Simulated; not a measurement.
**singlet SbHF+ at 6 levels**

Aim: a comparison of 6 runs (CAM-B3LYP/STO-3G, PBE/STO-3G, revPBE/STO-3G, wB97M-V/STO-3G, wB97X/STO-3G, CCSDTQ/STO-3G) of singlet SbHF+. 

The results are computed with an electronic-structure code.

59 further runs of the same task are left out: 7 that didn't finish, 52 set aside as unsound or not needed.

**1. The system as given**

The species is SbHF+ (3 atoms), meant as a singlet with charge +1. As SMILES of the parent species, `[F][SbH]`. The shape is that of a PBE0-D4/def2-TZVP optimisation. That shape belongs to the parent species and isn't relaxed for this state.

Bond lengths: F1–Sb2 1.920 Å, Sb2–H3 1.720 Å. Angles: F1–Sb2–H3 93.1°.

**2. A single-point energy at CAM-B3LYP/STO-3G (run 1)**

run.yaml reads:

```yaml
crystal:
  periodic: [false, false, false]
  atoms:
    - {symbol: F, position_ang: [-0.826200, 1.100300, -0.341200]}
    - {symbol: Sb, position_ang: [-0.323800, -0.751300, -0.255900]}
    - {symbol: H, position_ang: [1.139000, -0.413700, 0.583800]}
basis:
  gaussian: {orbitals: STO-3G}
total_charge: 1
magnetization: {spin_polarized: false, initial_magnetization: 0}
hamiltonian: {xc: {name: CAM-B3LYP}}
accuracy: high
```

The run is started by

```
$ dft run run.yaml --threads 1 --pin off --max-ram 2610MiB --events-out events.jsonl --progress --plain --runs-dir runs
```

Standard output:

```text
Warning: RAYON_NUM_THREADS=1 ignored (pool sized by the plan → 1); use --threads N
Functional definition: CAM-B3LYP
  name "CAM-B3LYP"
  parameter alpha = 0.19
  parameter beta = 0.46
  parameter omega = 0.33/bohr
  parameter ac = 0.81
  exchange = (1 - alpha - beta)*b88_x + beta*b88_x_sr(omega) + alpha*exact_x + beta*exact_x_lr(omega)
  correlation = (1 - ac)*vwn5_c + ac*lyp_c
402 factors; integrals over basis functions are off by at most 4.1e-9 eV
113 factors; integrals over basis functions are off by at most 5.0e-10 eV
mean field evaluation 1: about -172848.2728 eV, gradient 2.9e1 eV
mean field evaluation 2: about -172778.9633 eV, gradient 1.6e2 eV
mean field evaluation 4: about -172854.2545 eV, gradient 1.5e1 eV
mean field evaluation 8: about -172855.0015 eV, gradient 2.4e-1 eV
mean field evaluation 16: about -172855.0019 eV, gradient 7.4e-6 eV
mean field -172855.00186790 eV, -6352.3041533171 hartree, gradient 6.8e-8 eV, S^2 0.000000; 0 other end points of the search recorded, 0 dependent functions left out
reference -172855.00187898 eV, -6352.3041537240 hartree; 30, 30 occupied and 3, 3 virtual orbitals, 402 factors
Total energy: -172855.00187898 eV, -6352.3041537240 hartree
```

Wall time 1.4 s (1 thread of Arm Neoverse V2, shared host); peak memory 0.1 GiB.

**3. A single-point energy at PBE/STO-3G (run 2)**

Changes to run.yaml since step 2:

```diff
@@ -9,4 +9,3 @@
 total_charge: 1
-magnetization: {spin_polarized: false, initial_magnetization: 0}
-hamiltonian: {xc: {name: CAM-B3LYP}}
+hamiltonian: {xc: pbe}
 accuracy: high
```

The run is started by

```
$ dft run run.yaml --threads 1 --pin off --max-ram 2610MiB --events-out events.jsonl --progress --plain --runs-dir runs
```

Standard output:

```text
Warning: RAYON_NUM_THREADS=1 ignored (pool sized by the plan → 1); use --threads N
Functional definition: PBE
  name "PBE"
  parameter kappa = 0.804
  parameter beta = 0.06672455060314922
  exchange = pbe_x(kappa = kappa, mu = beta*pi^2/3)
  correlation = pbe_c(beta = beta)
402 factors; integrals over basis functions are off by at most 4.1e-9 eV
mean field evaluation 1: about -172823.7716 eV, gradient 3.1e1 eV
mean field evaluation 2: about -172607.6176 eV, gradient 1.8e2 eV
mean field evaluation 4: about -172823.2029 eV, gradient 5.4e1 eV
mean field evaluation 8: about -172831.6854 eV, gradient 1.4e-2 eV
mean field evaluation 16: about -172831.6435 eV, gradient 5.0e-5 eV
mean field -172831.64350577 eV, -6351.4457493417 hartree, gradient 1.1e-8 eV, S^2 0.000000; 0 other end points of the search recorded, 0 dependent functions left out
reference -172831.64350727 eV, -6351.4457493967 hartree; 30, 30 occupied and 3, 3 virtual orbitals, 402 factors
Total energy: -172831.64350727 eV, -6351.4457493967 hartree
```

Wall time 1.3 s (1 thread of Arm Neoverse V2, shared host); peak memory 0.093 GiB.

Runs 3 to 4 aren't shown in full; the table further down has their settings and results.

**4. The energy at wB97X/STO-3G (run 5)**

in.yaml reads:

```yaml
crystal:
  periodic: [false, false, false]
  atoms:
    - {symbol: F, position_ang: [-0.826200, 1.100300, -0.341200]}
    - {symbol: Sb, position_ang: [-0.323800, -0.751300, -0.255900]}
    - {symbol: H, position_ang: [1.139000, -0.413700, 0.583800]}
basis:
  gaussian: {orbitals: STO-3G}
total_charge: 1
hamiltonian: {xc: {name: wB97X}}
accuracy: high
```

The run is started by

```
$ dft run in.yaml --threads 1 --pin off --max-ram 2610MiB --events-out events.jsonl --progress --plain --runs-dir runs
```

Standard output:

```text
Warning: RAYON_NUM_THREADS=1 ignored (pool sized by the plan → 1); use --threads N
Functional definition: wB97X
  name "wB97X"
  parameter omega = 0.3/bohr
  parameter cx = 0.157706
  parameter cx1 = 0.726479
  parameter cx2 = 1.04760
  parameter cx3 = -5.70635
  parameter cx4 = 13.2794
  parameter css1 = -4.33879
  parameter css2 = 18.2308
  parameter css3 = -31.7430
  parameter css4 = 17.2901
  parameter cos1 = 2.37031
  parameter cos2 = -11.3995
  parameter cos3 = 6.58405
  parameter cos4 = -3.78132
  exchange = spin_sum(e_x_unif_sr(omega)*poly(b97_u_x, 1 - cx, cx1, cx2, cx3, cx4)) + cx*exact_x_sr(omega)
      + exact_x_lr(omega)
  correlation = spin_sum(e_c_pw_same_spin*poly(b97_u_same, 1, css1, css2, css3, css4))
      + integral(e_c_pw_opposite_spin*poly(b97_u_opposite, 1, cos1, cos2, cos3, cos4))
402 factors; integrals over basis functions are off by at most 4.1e-9 eV
106 factors; integrals over basis functions are off by at most 5.7e-10 eV
mean field evaluation 1: about -172848.3645 eV, gradient 2.8e1 eV
mean field evaluation 2: about -172811.1471 eV, gradient 1.2e2 eV
mean field evaluation 4: about -172854.7756 eV, gradient 2.9e0 eV
mean field evaluation 8: about -172854.7501 eV, gradient 6.3e-2 eV
mean field evaluation 16: about -172854.7501 eV, gradient 2.4e-6 eV
mean field -172854.75008405 eV, -6352.2949004310 hartree, gradient 3.4e-8 eV, S^2 0.000000; 0 other end points of the search recorded, 0 dependent functions left out
reference -172854.75008272 eV, -6352.2949003822 hartree; 30, 30 occupied and 3, 3 virtual orbitals, 402 factors
Total energy: -172854.75008272 eV, -6352.2949003822 hartree
```

It took 5.7 s on 1 thread of Arm Neoverse V2, shared host; peak memory 0.23 GiB.

**5. The energy at CCSDTQ/STO-3G (run 6)**

job.yaml reads:

```yaml
crystal:
  periodic: [false, false, false]
  atoms:
    - {symbol: F, position_ang: [-0.826200, 1.100300, -0.341200]}
    - {symbol: Sb, position_ang: [-0.323800, -0.751300, -0.255900]}
    - {symbol: H, position_ang: [1.139000, -0.413700, 0.583800]}
basis:
  gaussian:
    orbitals: STO-3G
total_charge: 1
correlation:
  method: ccsdtq
  frozen_orbitals: {F: 1, H: 0, Sb: 18}
accuracy: high
scf:
  omitted_lower_state_checks: [cluster_reference, increment]
```

The run is started by

```
$ dft run job.yaml --threads 1 --pin off --max-ram 2610MiB --events-out events.jsonl --progress --plain --runs-dir runs
```

Standard output:

```text
Warning: RAYON_NUM_THREADS=1 ignored (pool sized by the plan → 1); use --threads N
[... 11 lines left out ...]
19 core orbitals not correlated: weight in the atoms' cores, before any rotation towards them, 1.000 or more for the frozen orbitals, at most 0.000 for the correlated occupied ones
[... 40 lines left out ...]
Total energy: -172787.44373947 eV, -6349.8214378895 hartree
Checks for a lower state left out: cluster_reference, increment
```

Wall time 22 s (1 thread of Arm Neoverse V2, shared host); peak memory 0.83 GiB.

**6. All runs side by side**

```csv
run,level,frozen core orbitals,energy (Eh),wall time
1,CAM-B3LYP/STO-3G,–,-6352.304154,1.4 s
2,PBE/STO-3G,–,-6351.445749,1.3 s
3,revPBE/STO-3G,–,-6351.786551,1.5 s
4,wB97M-V/STO-3G,–,-6352.267165,15 s
5,wB97X/STO-3G,–,-6352.294900,5.7 s
6,CCSDTQ/STO-3G,19,-6349.821438,22 s
```

**7. Summary of results**

```
                                           quantity           value
                                run 6: total energy  -6349.82144 Eh
run 6: correlation energy (19 core orbitals frozen)      -100.2 mEh
                               run 6: T1 diagnostic           0.038
```

In words: Totals of different functionals can't be ranked against each other. In run 6 the log says that unrestricted orbitals would lower the reference, so the values rest on an unstable closed-shell determinant (other closed-shell runs at this shape may share the fault). In runs 1, 2, 3, 4, 5, 6 the basis is minimal, so the values are rough. In runs 1, 2, 3, 4, 5, 6 relativity is left out where basis or elements ask for it. All runs together took 47 s, the longest 22 s.
